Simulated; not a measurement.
# BeTe: how the settings move a single-point run

Aim: see which settings change the result for BeTe, by how much, and at what cost. The cell is built on a prototype (CsCl type) and needn't be the phase found in nature.

Computed with an electronic-structure code (reference: DFT, r2SCAN, plane waves, PAW, unless a step's input says otherwise).

6 further runs of the same task are left out: 6 that didn't finish.

## 1. The starting structure

Symmetry: Pm-3m, No. 221, cubic system. The conventional cell has a = 3.365 Å, b = 3.365 Å, c = 3.365 Å, α = 90.00°, β = 90.00°, γ = 90.00°. Around Be (site symmetry m-3m) lie 8 Te at 2.91 Å. Te (site symmetry m-3m) has 8 Be at 2.91 Å as nearest neighbours.

As a file:

```cif
data_structure
_symmetry_space_group_name_H-M 'P 1'
_symmetry_Int_Tables_number 1
_cell_length_a 3.3651
_cell_length_b 3.3651
_cell_length_c 3.3651
_cell_angle_alpha 90.000
_cell_angle_beta 90.000
_cell_angle_gamma 90.000
_cell_volume 38.10
loop_
_atom_site_label
_atom_site_type_symbol
_atom_site_fract_x
_atom_site_fract_y
_atom_site_fract_z
_atom_site_occupancy
Be1 Be 0.00000 0.00000 0.00000 1
Te1 Te 0.50000 0.50000 0.50000 1
```

## 2. The reference run

input.yaml reads:

```yaml
crystal:
  lattice:
    - [3.3650594837, 0.0, 0.0]
    - [0.0, 3.3650594837, 0.0]
    - [0.0, 0.0, 3.3650594837]
  atoms:
    - { symbol: Be, position: [0.0, 0.0, 0.0] }
    - { symbol: Te, position: [0.5, 0.5, 0.5] }
kpoints:
  mp_grid: { grid: [6, 6, 6] }
hamiltonian:
  xc: r2scan
scf:
  occupations: { method: fermi_dirac, width: 0.02 }
  n_extra_bands: 4
output:
  forces: true
  stress: true
  eigenvalues: true
  write_density: true
  write_potential: true
  elf: true
  volumetric_format: npy
```

Command:

```sh
dft run input.yaml --threads 4 --pin off --max-ram 3686MiB --backend cpu --events-out ev --progress --plain --runs-dir out
```

From the output:

```text
[...]
Basis set: ecut = 500 eV, 949 PW (Γ), exchange–correlation on 100×100×100 points (64 copies of the dense FFT grid, shifted against one another)
[...]
k-points: 20 of 216
[...]
SCF iter   1: F=—  HF=-7086.444222 eV  |F-HF|=—  |Δ(HF+E_count)|=         —  Δρ=4.44e-3  dr2=1.18e-2  dr2_τ=6.05e-3  ethr=1.77e-3  ⟨swp⟩=7.4  Hψ=1615  notcnv=0
preconditioner: auto → none  [metal: Δε(μ)=0.031 eV  Ē_g=10.014 eV  σ=0.020 eV  W_gap=0.37  n_scr=6 (ndim 8)  ℏωp=17.0 eV  f_vac=0.000  D(μ)=2.13/eV (n_scr^D=18)  sad-step TF]
SCF iter   2: F=—  HF=-7086.469644 eV  |F-HF|=—  |Δ(HF+E_count)|=   2.54e-2  Δρ=3.55e-3  dr2=8.54e-3  dr2_τ=3.26e-5  ethr=6.58e-5  ⟨swp⟩=2.2  Hψ=582  notcnv=0  defer=2
[...]
SCF iter   6: F=—  HF=-7086.469019 eV  |F-HF|=—  |Δ(HF+E_count)|=   1.82e-5  Δρ=1.90e-5  dr2=2.34e-7  dr2_τ=5.19e-9  ethr=4.05e-7  ⟨swp⟩=2.0  Hψ=340  notcnv=0  defer=2
SCF iter   7: F=-7086.469019 eV  HF=-7086.469019 eV  |F-HF|=3.33e-9  |Δ(HF+E_count)|=   1.03e-7  Δρ=7.36e-6  dr2=4.11e-8  dr2_τ=5.37e-10  ethr=5.56e-10  ⟨swp⟩=10.0  Hψ=1786  notcnv=0
[...]
SCF converged after 7 iterations
Free energy (F): -7086.469019 eV
[...]
E sigma→0 (E₀):  -7086.467853 eV
[...]
Fermi energy:    10.649768 eV
[...]
  P = ⅓ Tr σ = -0.3249 GPa (-3.249 kbar)
[...]
```

It took 1.2 s on 4 threads of Arm Neoverse V1, shared host; peak memory 0.36 GiB.

## 3. Changed: ecutwfc 200

Edit input.yaml of step 2 so:

```diff
@@ -19,5 +19,3 @@
   eigenvalues: true
-  write_density: true
-  write_potential: true
-  elf: true
-  volumetric_format: npy
+basis:
+  ecutwfc: 200
```

Command:

```sh
dft run input.yaml --threads 4 --pin off --max-ram 3686MiB --backend cpu --events-out ev --progress --plain --runs-dir out
```

Standard output, shortened:

```text
Warning: basis.ecutwfc = 200 eV is below the records' recommended 500 eV, and the density's cutoff is lower with it unless basis.ecutrho_ratio is high enough to keep the records' density cutoff: compare with a run at a higher cutoff
Warning: RAYON_NUM_THREADS=4 ignored (pool sized by the plan → 4); use --threads N
scf.n_extra_bands = 4 over 9 filled bands (N_el = 18.0): the run solves 13 bands
[...]
Pseudopotentials: kind: paw
Pseudopotential: Be, paw, valence charge 2, recommended cutoff 500 eV (meta_gga), Be.paw
Pseudopotential: Te, paw, valence charge 16, recommended cutoff 500 eV (meta_gga), Te.paw
Functional definition: r2SCAN
[...]
Crystal: 2 atoms, lattice volume = 38.105 Å³
Basis set: ecut = 200 eV, 251 PW (Γ), exchange–correlation on 64×64×64 points (64 copies of the dense FFT grid, shifted against one another)
Bands: 13, of which v1, the nominal top of the filled ones, is band 9 counted from 1 (8 counted from 0)
Symmetry: 48 space group operations
Space group: Pm-3m (ITA 221), of the structure as read, at distance tolerance 3.4e-5 Å
k-points: 20 of 216
[...]
SCF iter   1: F=—  HF=-7078.899702 eV  |F-HF|=—  |Δ(HF+E_count)|=         —  Δρ=4.88e-2  dr2=4.58e-1  dr2_τ=8.06e-2  ethr=1.77e-3  ⟨swp⟩=5.6  Hψ=1395  notcnv=0
[...]
SCF iter   7: F=-7078.434803 eV  HF=-7078.434803 eV  |F-HF|=2.23e-8  |Δ(HF+E_count)|=   1.39e-8  Δρ=7.39e-6  dr2=5.04e-8  dr2_τ=4.14e-10  ethr=5.56e-10  ⟨swp⟩=2.7  Hψ=894  notcnv=0
[...]
SCF converged after 7 iterations
Free energy (F): -7078.434803 eV
[...]
E sigma→0 (E₀):  -7078.433873 eV
Entropy (-TS):   -0.001860 eV (-0.930 meV/atom)
Fermi energy:    10.698727 eV
[...]
--- Forces (eV/Å), atoms counted from 1 ---
  atom   1  Be    -0.00000000    -0.00000000    -0.00000000
  atom   2  Te     0.00000000    -0.00000000    -0.00000000
[...]
--- Stress (GPa, compression-positive) ---
        1.450642       0.000000       0.000000
        0.000000       1.450642       0.000000
        0.000000       0.000000       1.450642
  P = ⅓ Tr σ = 1.4506 GPa (14.506 kbar)
--- Band table (eV; the first three rows and the last of 20) ---
  k-point 0: bands = ["-29.6366", "-29.6366", "-29.6366", "-29.3509", "-29.3509", "-4.3090", "9.1677", "9.1677", "9.1677", "11.2783", "15.2275", "15.2275", "19.4702"]
[...]
```

Wall time 0.5 s (4 threads of Arm Neoverse V1, shared host); peak memory 0.28 GiB.

Changing the cutoff moves the energy by +4.02 eV/atom, and the pressure goes from -0.3 to 1.5 GPa. The lower cutoff gives the higher energy: the smaller basis describes the state less well. The log warns that the cutoff is under what these potentials recommend, so the shift is basis error.

## 4. Changing settings: ecutwfc 250

Edit input.yaml of step 2 so:

```diff
@@ -19,5 +19,3 @@
   eigenvalues: true
-  write_density: true
-  write_potential: true
-  elf: true
-  volumetric_format: npy
+basis:
+  ecutwfc: 250
```

Command:

```sh
dft run input.yaml --threads 4 --pin off --max-ram 3686MiB --backend cpu --events-out ev --progress --plain --runs-dir out
```

Standard output, shortened:

```text
Warning: basis.ecutwfc = 250 eV is below the records' recommended 500 eV, and the density's cutoff is lower with it unless basis.ecutrho_ratio is high enough to keep the records' density cutoff: compare with a run at a higher cutoff
Warning: RAYON_NUM_THREADS=4 ignored (pool sized by the plan → 4); use --threads N
scf.n_extra_bands = 4 over 9 filled bands (N_el = 18.0): the run solves 13 bands
[...]
[... 4 set-up lines as earlier in the session ...]
[...]
Crystal: 2 atoms, lattice volume = 38.105 Å³
Basis set: ecut = 250 eV, 341 PW (Γ), exchange–correlation on 72×72×72 points (64 copies of the dense FFT grid, shifted against one another)
Bands: 13, of which v1, the nominal top of the filled ones, is band 9 counted from 1 (8 counted from 0)
[... 2 set-up lines as earlier in the session ...]
k-points: 20 of 216
[...]
SCF iter   1: F=—  HF=-7085.534423 eV  |F-HF|=—  |Δ(HF+E_count)|=         —  Δρ=1.05e-2  dr2=2.57e-2  dr2_τ=1.40e-2  ethr=1.77e-3  ⟨swp⟩=6.0  Hψ=1467  notcnv=0
[...]
SCF iter   7: F=-7085.538619 eV  HF=-7085.538619 eV  |F-HF|=2.86e-8  |Δ(HF+E_count)|=   1.96e-6  Δρ=6.85e-6  dr2=2.39e-8  dr2_τ=4.20e-10  ethr=5.56e-10  ⟨swp⟩=3.6  Hψ=1043  notcnv=0
[...]
SCF converged after 7 iterations
Free energy (F): -7085.538619 eV
[...]
E sigma→0 (E₀):  -7085.537365 eV
Entropy (-TS):   -0.002508 eV (-1.254 meV/atom)
Fermi energy:    10.653742 eV
[...]
--- Forces (eV/Å), atoms counted from 1 ---
  atom   1  Be     0.00000000     0.00000000     0.00000000
  atom   2  Te     0.00000000    -0.00000000     0.00000000
[...]
--- Stress (GPa, compression-positive) ---
       -0.277448       0.000000       0.000000
        0.000000      -0.277448       0.000000
        0.000000       0.000000      -0.277448
  P = ⅓ Tr σ = -0.2774 GPa (-2.774 kbar)
--- Band table (eV; the first three rows and the last of 20) ---
  k-point 0: bands = ["-28.2035", "-28.2035", "-28.1255", "-28.1255", "-28.1255", "-4.1730", "9.2325", "9.2325", "9.2325", "11.4399", "15.0377", "15.0377", "19.5334"]
[...]
```

Run time: 0.63 s. Hardware: 4 threads of Arm Neoverse V1, shared host; peak memory 0.29 GiB.

Changing the cutoff moves the energy by +465.2 meV/atom. The lower cutoff gives the higher energy: the smaller basis describes the state less well. The log warns that the cutoff is under what these potentials recommend, so the shift is basis error.

## 5. Changing settings: mixing.ndim 30

Edit input.yaml of step 2 so:

```diff
@@ -15,2 +15,4 @@
   n_extra_bands: 4
+  mixing: { ndim: 30 }
+  max_iter: 60
 output:
@@ -19,5 +21 @@
   eigenvalues: true
-  write_density: true
-  write_potential: true
-  elf: true
-  volumetric_format: npy
```

Command:

```sh
dft run input.yaml --threads 4 --pin off --max-ram 3686MiB --backend cpu --events-out ev --progress --plain --runs-dir out
```

Standard output, shortened:

```text
Warning: RAYON_NUM_THREADS=4 ignored (pool sized by the plan → 4); use --threads N
scf.n_extra_bands = 4 over 9 filled bands (N_el = 18.0): the run solves 13 bands
[...]
[... 4 set-up lines as earlier in the session ...]
[...]
Crystal: 2 atoms, lattice volume = 38.105 Å³
Basis set: ecut = 500 eV, 949 PW (Γ), exchange–correlation on 100×100×100 points (64 copies of the dense FFT grid, shifted against one another)
Bands: 13, of which v1, the nominal top of the filled ones, is band 9 counted from 1 (8 counted from 0)
[... 2 set-up lines as earlier in the session ...]
k-points: 20 of 216
[...]
SCF iter   1: F=—  HF=-7086.444222 eV  |F-HF|=—  |Δ(HF+E_count)|=         —  Δρ=4.44e-3  dr2=1.18e-2  dr2_τ=6.05e-3  ethr=1.77e-3  ⟨swp⟩=7.4  Hψ=1615  notcnv=0
[...]
SCF iter   7: F=-7086.469019 eV  HF=-7086.469019 eV  |F-HF|=3.33e-9  |Δ(HF+E_count)|=   1.03e-7  Δρ=7.36e-6  dr2=4.11e-8  dr2_τ=5.37e-10  ethr=5.56e-10  ⟨swp⟩=6.2  Hψ=1159  notcnv=0
[...]
SCF converged after 7 iterations
Free energy (F): -7086.469019 eV
[...]
E sigma→0 (E₀):  -7086.467853 eV
Entropy (-TS):   -0.002332 eV (-1.166 meV/atom)
Fermi energy:    10.649768 eV
[...]
--- Forces (eV/Å), atoms counted from 1 ---
  atom   1  Be    -0.00000000     0.00000000    -0.00000000
  atom   2  Te     0.00000000     0.00000000     0.00000000
[...]
--- Stress (GPa, compression-positive) ---
       -0.324923       0.000000      -0.000000
        0.000000      -0.324923      -0.000000
       -0.000000      -0.000000      -0.324923
  P = ⅓ Tr σ = -0.3249 GPa (-3.249 kbar)
--- Band table (eV; the first three rows and the last of 20) ---
  k-point 0: bands = ["-27.7963", "-27.7963", "-27.7555", "-27.7555", "-27.7555", "-4.1460", "9.2388", "9.2388", "9.2388", "11.4772", "14.9934", "14.9934", "19.5316"]
[...]
```

Run time: 1 s. Hardware: 4 threads of Arm Neoverse V1, shared host; peak memory 0.36 GiB.

Energy and cycle count are those of the reference, so the change (mixing) left the result and the number of cycles as they were.

## 6. All runs together

```
              run     ending    energy change  pressure (GPa)  gap (eV)  force (eV/Å)  cycles    time
        reference  converged                0            -0.3      0.00          0.00       7   1.2 s
   1: ecutwfc 200  converged    +4.02 eV/atom             1.5      0.00          0.00       7   0.5 s
   2: ecutwfc 250  converged  +465.2 meV/atom            -0.3      0.00          0.00       7  0.63 s
3: mixing.ndim 30  converged     0.0 meV/atom            -0.3      0.00          0.00       7     1 s
```

Times don't compare one to one where runs were asked for different outputs or read a saved state (see the inputs); cycles may leave out searches for a lower state.

Residual by cycle in the longest SCF loop of each run; runs are numbered as in the table. The quantity is the density residual dr2, in eV.

```
cycle  reference   run 1    run 2    run 3
    1     0.0118   0.458   0.0257   0.0118
    2    0.00854  0.0907  0.00663  0.00854
    3     7.3e-4  0.0118  0.00347   7.3e-4
    4     7.1e-4  5.8e-4   6.4e-5   7.1e-4
    5     7.3e-5  8.1e-5   8.6e-6   7.3e-5
    6     2.3e-7  2.4e-6   1.4e-6   2.3e-7
    7     4.1e-8  5.0e-8   2.4e-8   4.1e-8
```

What this shows: Of the converged runs whose energies compare with the reference's, «ecutwfc 200» moves the energy most (+4.02 eV/atom) and «mixing.ndim 30» least (0.0 meV/atom). Runs 1 and 2 ran under the cutoff that the potentials recommend, as the log warns, so basis error is mixed into their values, and swamps them where the cutoff is far short.
